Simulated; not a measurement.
# Si2H4ClOF: an energy map over two coordinates

Aim: map the energy of ClFH₄OSi₂, SMILES F[SiH](Cl)O[SiH3] over two coordinates, and find its wells, ridges and stiffness.

Computed with an electronic-structure code. Level: RKS PBE-D4/def2-SVP.

### Step 1. The system as given

SMILES `F[SiH](Cl)O[SiH3]`, 9 atoms, charge 0, spin multiplicity 1.

Atoms are counted from 1 here; the program's logs count them from 0.

Bond lengths: F1–Si2 1.627 Å, Si2–Cl3 2.066 Å, Si2–O4 1.645 Å, Si2–H6 1.484 Å, O4–Si5 1.692 Å, Si5–H7 1.498 Å, Si5–H8 1.503 Å, Si5–H9 1.502 Å. Angles: F1–Si2–Cl3 107.3°, F1–Si2–O4 109.6°, F1–Si2–H6 108.8°, Cl3–Si2–O4 109.6°, Cl3–Si2–H6 111.2°, O4–Si2–H6 110.3°, Si2–O4–Si5 139.7°, O4–Si5–H7 106.8°, O4–Si5–H8 110.3°, O4–Si5–H9 109.7°, H7–Si5–H8 110.2°, H7–Si5–H9 110.1°, H8–Si5–H9 109.8°.

Geometry (Å):

```
F    -2.3416   -0.9036   -0.5739
Si   -1.4956    0.0970    0.3902
Cl   -1.5069    1.9619   -0.4993
O     0.0527   -0.4433    0.5215
Si    1.5528   -0.2570   -0.2385
H    -2.1433    0.1353    1.7247
H     2.4612   -1.3021    0.3326
H     1.4116   -0.4475   -1.7223
H     2.0977    1.1131    0.0480
```

This geometry comes from a loose relaxation at PBE in a small basis, which is not shown.

### Step 2. Relaxing the molecule

input.yaml reads:

```yaml
crystal:
  periodic: [false, false, false]
  atoms:
    - { symbol: F, position_ang: [-2.341632, -0.903608, -0.573868] }
    - { symbol: Si, position_ang: [-1.495609, 0.096994, 0.390243] }
    - { symbol: Cl, position_ang: [-1.506947, 1.961908, -0.499334] }
    - { symbol: O, position_ang: [0.052736, -0.443254, 0.521493] }
    - { symbol: Si, position_ang: [1.552797, -0.257038, -0.238457] }
    - { symbol: H, position_ang: [-2.143304, 0.135309, 1.724659] }
    - { symbol: H, position_ang: [2.461216, -1.302095, 0.332582] }
    - { symbol: H, position_ang: [1.411585, -0.447467, -1.722273] }
    - { symbol: H, position_ang: [2.097658, 1.113051, 0.047956] }
basis:
  gaussian: { orbitals: def2-SVP }
hamiltonian:
  xc: pbe
  dispersion: d4
output:
  forces: true
relax:
  f_tol: 0.003
  max_steps: 120
```

Command:

```sh
> dft run input.yaml --threads 1 --pin off --max-ram 2560MiB --backend cpu --events-out ev --progress --plain --runs-dir out
```

Log, shortened:

```text
Warning: RAYON_NUM_THREADS=1 ignored (pool sized by the plan → 1); use --threads N
[...]
Functional definition: PBE
[...]
1110 factors; their error is unknown
[...]
mean field -33081.04026096 eV, -1215.7058064557 hartree, gradient 3.4e-5 eV, S^2 0.000000; 0 other end points of the search recorded, 0 dependent functions left out
[...]
reference -33081.04029671 eV, -1215.7058077695 hartree; 33, 33 occupied and 69, 69 virtual orbitals, 1110 factors
relax step   1: F+E_penalty+E_count = -33081.27558102 eV  Δ(F+E_penalty+E_count) = +0.000e0 eV  max|allowed force component| = 2.764e-2 eV/Å  Δτ_max = 0.0000 Å  (26 SCF iters, accepted)
[...]
relax step   6: F+E_penalty+E_count = -33081.27567292 eV  Δ(F+E_penalty+E_count) = -3.778e-6 eV  max|allowed force component| = 4.483e-3 eV/Å  Δτ_max = 0.0080 Å  (30 SCF iters, accepted)
[...]
relax step   7: F+E_penalty+E_count = -33081.27567747 eV  Δ(F+E_penalty+E_count) = -4.553e-6 eV  max|allowed force component| = 2.348e-3 eV/Å  Δτ_max = 0.0020 Å  (22 SCF iters, accepted)
1110 factors; their error is unknown
[...]
mean field -33081.04052345 eV, -1215.7058161023 hartree, gradient 6.1e-6 eV, S^2 0.000000; 1 other end points of the search recorded, 0 dependent functions left out
[...]
reference -33081.04055921 eV, -1215.7058174162 hartree; 33, 33 occupied and 69, 69 virtual orbitals, 1110 factors
Total energy: -33081.27571323 eV, -1215.7144591671 hartree
Atom 0 at    -2.334528    -0.920787    -0.561024 Å, force     0.000692    -0.000207     0.000807 eV/Å
Atom 1 at    -1.495709     0.097250     0.390136 Å, force    -0.000552     0.000664    -0.000778 eV/Å
Atom 2 at    -1.524888     1.950525    -0.523689 Å, force     0.000114     0.001269    -0.000692 eV/Å
Atom 3 at     0.056342    -0.428092     0.527493 Å, force     0.001633    -0.002348     0.000943 eV/Å
Atom 4 at     1.555419    -0.254079    -0.236148 Å, force    -0.001576     0.000183    -0.000888 eV/Å
Atom 5 at    -2.144388     0.148106     1.723966 Å, force    -0.000186    -0.000125    -0.000136 eV/Å
Atom 6 at     2.449399    -1.323192     0.313605 Å, force     0.000478    -0.000308     0.000665 eV/Å
Atom 7 at     1.404769    -0.418016    -1.721720 Å, force    -0.000566     0.000420    -0.000386 eV/Å
Atom 8 at     2.122083     1.102085     0.070382 Å, force    -0.000036     0.000452     0.000464 eV/Å
Dipole moment:     0.227128     0.015632     0.135820 e Å
```

Wall time 29 s (1 thread of Arm Neoverse V1, shared host); peak memory 0.15 GiB.

Energy and force along the way:

| step | energy from step 1 (eV) | largest force component (eV/Å) |
| --- | --- | --- |
| 1 | 0.0000 | 0.0276 |
| 2 | 0.0000 | 0.0146 |
| 3 | 0.0000 | 0.0047 |
| 4 | -0.0001 | 0.0035 |
| 5 | -0.0001 | 0.0061 |
| 6 | -0.0001 | 0.0045 |
| 7 | -0.0001 | 0.0023 |

Bond lengths before and after, largest changes first:

| bond | before (Å) | after (Å) | change (Å) |
| --- | --- | --- | --- |
| Si2–O4 | 1.645 | 1.644 | -0.001 |
| Si5–H9 | 1.502 | 1.501 | -0.001 |
| F1–Si2 | 1.627 | 1.626 | -0.001 |
| O4–Si5 | 1.692 | 1.691 | -0.001 |
| Si5–H8 | 1.503 | 1.502 | -0.000 |
| Si5–H7 | 1.498 | 1.498 | +0.000 |
| Si2–Cl3 | 2.066 | 2.067 | +0.000 |
| Si2–H6 | 1.484 | 1.484 | +0.000 |

### Step 3. The grid

First coordinate, angle Si2–O4–Si5 (carried through 180): 13 values from 122.0 to 238.0 °. Second coordinate, change of the bonds O4–Si2, O4–Si5, all alike: 13 values from −0.183 to 0.284 Å.

Nothing else is relaxed (all other coordinates rigid). Energies count from the relaxed molecule at the same level. Points are written as (first, second).

Of the runs on the grid, 3 are shown in the steps below; the others differ only in the two coordinates.

### Step 4. Point (218.7°, 0.167 Å)

input.yaml reads:

```yaml
crystal:
  periodic: [false, false, false]
  atoms:
    - { symbol: F, position_ang: [-2.366789, -1.846527, 0.668157] }
    - { symbol: Si, position_ang: [-1.557434, -0.601672, 1.331481] }
    - { symbol: Cl, position_ang: [-2.683216, 1.100706, 1.00732] }
    - { symbol: O, position_ang: [0.056342, -0.428092, 0.527493] }
    - { symbol: Si, position_ang: [1.815691, -1.010356, 0.665776] }
    - { symbol: H, position_ang: [-1.386907, -0.862107, 2.782538] }
    - { symbol: H, position_ang: [1.819482, -2.154957, 1.632371] }
    - { symbol: H, position_ang: [2.321007, -1.462562, -0.674619] }
    - { symbol: H, position_ang: [2.676231, 0.106052, 1.182836] }
basis:
  gaussian: { orbitals: def2-SVP }
hamiltonian:
  xc: pbe
  dispersion: d4
output:
  forces: true
```

Command:

```sh
> dft run input.yaml --threads 1 --pin off --max-ram 2560MiB --backend cpu --events-out ev --progress --plain --runs-dir out
```

Log, shortened:

```text
Warning: RAYON_NUM_THREADS=1 ignored (pool sized by the plan → 1); use --threads N
[...]
[... 1 set-up line as earlier in the session ...]
[...]
1110 factors; their error is unknown
[...]
mean field -33080.27996054 eV, -1215.6778659308 hartree, gradient 5.1e-5 eV, S^2 0.000000; 0 other end points of the search recorded, 0 dependent functions left out
[...]
reference -33080.27999755 eV, -1215.6778672909 hartree; 33, 33 occupied and 69, 69 virtual orbitals, 1110 factors
Total energy: -33080.49526651 eV, -1215.6857782790 hartree
Atom 0 at    -2.366789    -1.846527     0.668157 Å, force     0.098242     0.055871    -0.031191 eV/Å
Atom 1 at    -1.557434    -0.601672     1.331481 Å, force     3.199212     0.325079    -1.473310 eV/Å
Atom 2 at    -2.683216     1.100706     1.007320 Å, force     0.272796    -0.227064    -0.010261 eV/Å
Atom 3 at     0.056342    -0.428092     0.527493 Å, force    -0.252345    -0.990834     1.368820 eV/Å
Atom 4 at     1.815691    -1.010356     0.665776 Å, force    -3.079894     0.786183     0.048797 eV/Å
Atom 5 at    -1.386907    -0.862107     2.782538 Å, force    -0.044932     0.001789     0.084513 eV/Å
Atom 6 at     1.819482    -2.154957     1.632371 Å, force     0.091636    -0.075414     0.047277 eV/Å
Atom 7 at     2.321007    -1.462562    -0.674619 Å, force    -0.179855     0.080468    -0.001718 eV/Å
Atom 8 at     2.676231     0.106052     1.182836 Å, force    -0.104859     0.043922    -0.032929 eV/Å
Dipole moment:     0.386513    -0.087294     0.228362 e Å
```

Run time: 3.2 s. Hardware: 1 thread of Arm Neoverse V1, shared host; peak memory 0.13 GiB.

Energy on the map's scale: 0.78 eV.

### Step 5. Point (141.3°, 0.011 Å)

input.yaml reads:

```yaml
crystal:
  periodic: [false, false, false]
  atoms:
    - { symbol: F, position_ang: [-2.351125, -0.930856, -0.541858] }
    - { symbol: Si, position_ang: [-1.510772, 0.090552, 0.40432] }
    - { symbol: Cl, position_ang: [-1.560489, 1.945748, -0.504707] }
    - { symbol: O, position_ang: [0.056342, -0.428092, 0.527493] }
    - { symbol: Si, position_ang: [1.57305, -0.264952, -0.228135] }
    - { symbol: H, position_ang: [-2.14794, 0.133875, 1.743951] }
    - { symbol: H, position_ang: [2.454912, -1.338707, 0.332045] }
    - { symbol: H, position_ang: [1.434437, -0.431482, -1.71459] }
    - { symbol: H, position_ang: [2.146106, 1.088116, 0.080186] }
basis:
  gaussian: { orbitals: def2-SVP }
hamiltonian:
  xc: pbe
  dispersion: d4
output:
  forces: true
```

Command:

```sh
> dft run input.yaml --threads 1 --pin off --max-ram 2560MiB --backend cpu --events-out ev --progress --plain --runs-dir out
```

Log, shortened:

```text
Warning: RAYON_NUM_THREADS=1 ignored (pool sized by the plan → 1); use --threads N
[...]
[... 1 set-up line as earlier in the session ...]
[...]
1110 factors; their error is unknown
[...]
mean field -33081.03664083 eV, -1215.7056734185 hartree, gradient 3.4e-5 eV, S^2 0.000000; 0 other end points of the search recorded, 0 dependent functions left out
[...]
reference -33081.03667678 eV, -1215.7056747397 hartree; 33, 33 occupied and 69, 69 virtual orbitals, 1110 factors
Total energy: -33081.27086582 eV, -1215.7142810281 hartree
Atom 0 at    -2.351125    -0.930856    -0.541858 Å, force     0.008120    -0.001161     0.006555 eV/Å
Atom 1 at    -1.510772     0.090552     0.404320 Å, force     0.377406    -0.092508    -0.014533 eV/Å
Atom 2 at    -1.560489     1.945748    -0.504707 Å, force     0.000449    -0.005240     0.004934 eV/Å
Atom 3 at     0.056342    -0.428092     0.527493 Å, force    -0.065533     0.116701    -0.132811 eV/Å
Atom 4 at     1.573050    -0.264952    -0.228135 Å, force    -0.313734    -0.013107     0.123730 eV/Å
Atom 5 at    -2.147940     0.133875     1.743951 Å, force     0.008046    -0.004184     0.002179 eV/Å
Atom 6 at     2.454912    -1.338707     0.332045 Å, force    -0.006061    -0.001383     0.004996 eV/Å
Atom 7 at     1.434437    -0.431482    -1.714590 Å, force    -0.003716     0.000082     0.001748 eV/Å
Atom 8 at     2.146106     1.088116     0.080186 Å, force    -0.004976     0.000799     0.003202 eV/Å
Dipole moment:     0.233537     0.016032     0.133447 e Å
```

Wall time 3.4 s (1 thread of Arm Neoverse V1, shared host); peak memory 0.13 GiB.

On the map this point reads 0.0048 eV.

### Step 6. Grid point (160.7°, 0.284 Å)

input.yaml reads:

```yaml
crystal:
  periodic: [false, false, false]
  atoms:
    - { symbol: F, position_ang: [-2.677366, -1.083378, -0.224862] }
    - { symbol: Si, position_ang: [-1.822164, -0.009411, 0.646886] }
    - { symbol: Cl, position_ang: [-2.172566, 1.856589, -0.169091] }
    - { symbol: O, position_ang: [0.056342, -0.428092, 0.527493] }
    - { symbol: Si, position_ang: [1.924943, -0.448095, -0.112766] }
    - { symbol: H, position_ang: [-2.276817, -0.070154, 2.058293] }
    - { symbol: H, position_ang: [2.612767, -1.578018, 0.590513] }
    - { symbol: H, position_ang: [1.963467, -0.66283, -1.599003] }
    - { symbol: H, position_ang: [2.588342, 0.85456, 0.229639] }
basis:
  gaussian: { orbitals: def2-SVP }
hamiltonian:
  xc: pbe
  dispersion: d4
output:
  forces: true
```

Command:

```sh
> dft run input.yaml --threads 1 --pin off --max-ram 2560MiB --backend cpu --events-out ev --progress --plain --runs-dir out
```

Log, shortened:

```text
Warning: RAYON_NUM_THREADS=1 ignored (pool sized by the plan → 1); use --threads N
[...]
[... 1 set-up line as earlier in the session ...]
[...]
1110 factors; their error is unknown
[...]
mean field -33079.19671580 eV, -1215.6380574206 hartree, gradient 4.3e-5 eV, S^2 0.000000; 0 other end points of the search recorded, 0 dependent functions left out
[...]
reference -33079.19675459 eV, -1215.6380588464 hartree; 33, 33 occupied and 69, 69 virtual orbitals, 1110 factors
Total energy: -33079.40365711 eV, -1215.6456623736 hartree
Atom 0 at    -2.677366    -1.083378    -0.224862 Å, force     0.167520     0.004856     0.084176 eV/Å
Atom 1 at    -1.822164    -0.009411     0.646886 Å, force     4.696288    -0.657412    -0.854426 eV/Å
Atom 2 at    -2.172566     1.856589    -0.169091 Å, force     0.033663    -0.149168     0.100235 eV/Å
Atom 3 at     0.056342    -0.428092     0.527493 Å, force    -0.739650     0.630505    -0.565305 eV/Å
Atom 4 at     1.924943    -0.448095    -0.112766 Å, force    -3.978068     0.248527     1.048742 eV/Å
Atom 5 at    -2.276817    -0.070154     2.058293 Å, force     0.158142    -0.059545     0.031045 eV/Å
Atom 6 at     2.612767    -1.578018     0.590513 Å, force    -0.141490    -0.020322     0.071418 eV/Å
Atom 7 at     1.963467    -0.662830    -1.599003 Å, force    -0.089471    -0.006560     0.033327 eV/Å
Atom 8 at     2.588342     0.854560     0.229639 Å, force    -0.106933     0.009117     0.050788 eV/Å
Dipole moment:     0.308756     0.029959     0.113394 e Å
```

It took 3.3 s on 1 thread of Arm Neoverse V1, shared host; peak memory 0.13 GiB.

That is 1.87 eV from the zero.

### Step 7. Energy over the grid

169 points were computed. Energies in eV, from the relaxed molecule at the same level:

```csv
"change of the bonds O4–Si2, O4–Si5, all alike (Å) ↓, angle Si2–O4–Si5 (carried through 180) (°) →",122.0,131.7,141.3,151.0,160.7,170.3,180.0,189.7,199.3,209.0,218.7,228.3,238.0
0.284,1.46,1.55,1.66,1.77,1.87,1.95,1.98,1.97,1.92,1.84,1.74,1.65,1.57
0.245,1.15,1.22,1.31,1.41,1.50,1.57,1.60,1.60,1.55,1.48,1.40,1.32,1.25
0.206,0.85,0.91,0.99,1.08,1.16,1.22,1.25,1.24,1.21,1.15,1.08,1.01,0.96
0.167,0.59,0.63,0.69,0.77,0.84,0.89,0.92,0.91,0.89,0.84,0.78,0.73,0.70
0.128,0.37,0.39,0.44,0.50,0.56,0.60,0.62,0.63,0.60,0.57,0.52,0.48,0.47
0.089,0.20,0.19,0.23,0.27,0.32,0.36,0.38,0.38,0.37,0.34,0.31,0.29,0.30
0.050,0.10,0.06,0.08,0.11,0.15,0.18,0.20,0.20,0.19,0.18,0.16,0.16,0.19
0.011,0.07,0.01,0.00,0.02,0.05,0.07,0.08,0.09,0.09,0.09,0.09,0.10,0.16
−0.028,0.14,0.05,0.03,0.03,0.04,0.05,0.07,0.08,0.08,0.09,0.10,0.14,0.22
−0.067,0.32,0.21,0.16,0.14,0.14,0.15,0.16,0.17,0.19,0.20,0.24,0.29,0.39
−0.106,0.65,0.50,0.43,0.40,0.39,0.38,0.39,0.41,0.43,0.46,0.51,0.58,0.71
−0.145,1.16,0.97,0.87,0.82,0.80,0.79,0.79,0.81,0.84,0.88,0.94,1.04,1.20
−0.183,1.85,1.62,1.50,1.43,1.39,1.37,1.37,1.39,1.43,1.48,1.56,1.68,1.87
```

On the same grid, dipole moment (D):

| change of the bonds O4–Si2, O4–Si5, all alike (Å) ↓, angle Si2–O4–Si5 (carried through 180) (°) → | 122.0 | 131.7 | 141.3 | 151.0 | 160.7 | 170.3 | 180.0 | 189.7 | 199.3 | 209.0 | 218.7 | 228.3 | 238.0 |
| --- | --- | --- | --- | --- | --- | --- | --- | --- | --- | --- | --- | --- | --- |
| 0.284 | 1.05 | 1.14 | 1.28 | 1.43 | 1.59 | 1.74 | 1.87 | 1.99 | 2.10 | 2.19 | 2.27 | 2.34 | 2.41 |
| 0.245 | 1.02 | 1.13 | 1.28 | 1.43 | 1.59 | 1.74 | 1.88 | 1.99 | 2.09 | 2.18 | 2.25 | 2.31 | 2.37 |
| 0.206 | 0.99 | 1.12 | 1.27 | 1.44 | 1.60 | 1.75 | 1.88 | 1.99 | 2.08 | 2.16 | 2.23 | 2.28 | 2.32 |
| 0.167 | 0.97 | 1.11 | 1.27 | 1.44 | 1.60 | 1.75 | 1.88 | 1.98 | 2.07 | 2.14 | 2.20 | 2.24 | 2.27 |
| 0.128 | 0.95 | 1.10 | 1.28 | 1.45 | 1.61 | 1.75 | 1.87 | 1.97 | 2.05 | 2.12 | 2.16 | 2.20 | 2.22 |
| 0.089 | 0.94 | 1.10 | 1.28 | 1.45 | 1.61 | 1.75 | 1.87 | 1.96 | 2.03 | 2.09 | 2.12 | 2.15 | 2.17 |
| 0.050 | 0.93 | 1.10 | 1.29 | 1.46 | 1.61 | 1.75 | 1.86 | 1.94 | 2.01 | 2.05 | 2.08 | 2.10 | 2.12 |
| 0.011 | 0.94 | 1.11 | 1.29 | 1.47 | 1.62 | 1.74 | 1.85 | 1.92 | 1.98 | 2.02 | 2.04 | 2.05 | 2.06 |
| −0.028 | 0.95 | 1.13 | 1.31 | 1.47 | 1.62 | 1.74 | 1.83 | 1.90 | 1.95 | 1.98 | 1.99 | 2.00 | 2.01 |
| −0.067 | 0.98 | 1.15 | 1.32 | 1.48 | 1.62 | 1.73 | 1.81 | 1.88 | 1.92 | 1.94 | 1.94 | 1.95 | 1.95 |
| −0.106 | 1.02 | 1.18 | 1.34 | 1.49 | 1.62 | 1.72 | 1.79 | 1.85 | 1.88 | 1.89 | 1.90 | 1.89 | 1.90 |
| −0.145 | 1.06 | 1.21 | 1.36 | 1.50 | 1.61 | 1.70 | 1.77 | 1.81 | 1.84 | 1.85 | 1.84 | 1.84 | 1.85 |
| −0.183 | 1.11 | 1.25 | 1.39 | 1.51 | 1.61 | 1.69 | 1.74 | 1.78 | 1.80 | 1.80 | 1.80 | 1.79 | 1.81 |

### Step 8. Summary of results

```
               quantity                                                                             value
           lowest point                                                      (141.3°, 0.011 Å), 0.0048 eV
 highest computed point                                       (180.0°, 0.284 Å), 1.98 eV above the lowest
      dipole moment (D)  0.93 at (122.0°, 0.050 Å) to 2.41 at (238.0°, 0.284 Å); 1.29 at the lowest point
time for the whole task                                                   11 min on 1 thread, shared host
```

The lowest computed point is at (141.3°, 0.011 Å), 0.0048 eV from the relaxed molecule at the same level. The grid is coarse, so the true minimum lies between grid points and may sit elsewhere than the lowest one. It is the only kind of minimum in the scanned range. The highest computed point, (180.0°, 0.284 Å), lies 1.98 eV above the lowest. Round the minimum the valley is somewhat tilted: raising the first coordinate shifts the best value of the second coordinate downwards (coupling k₁₂/√(k₁₁k₂₂) about 0.4).
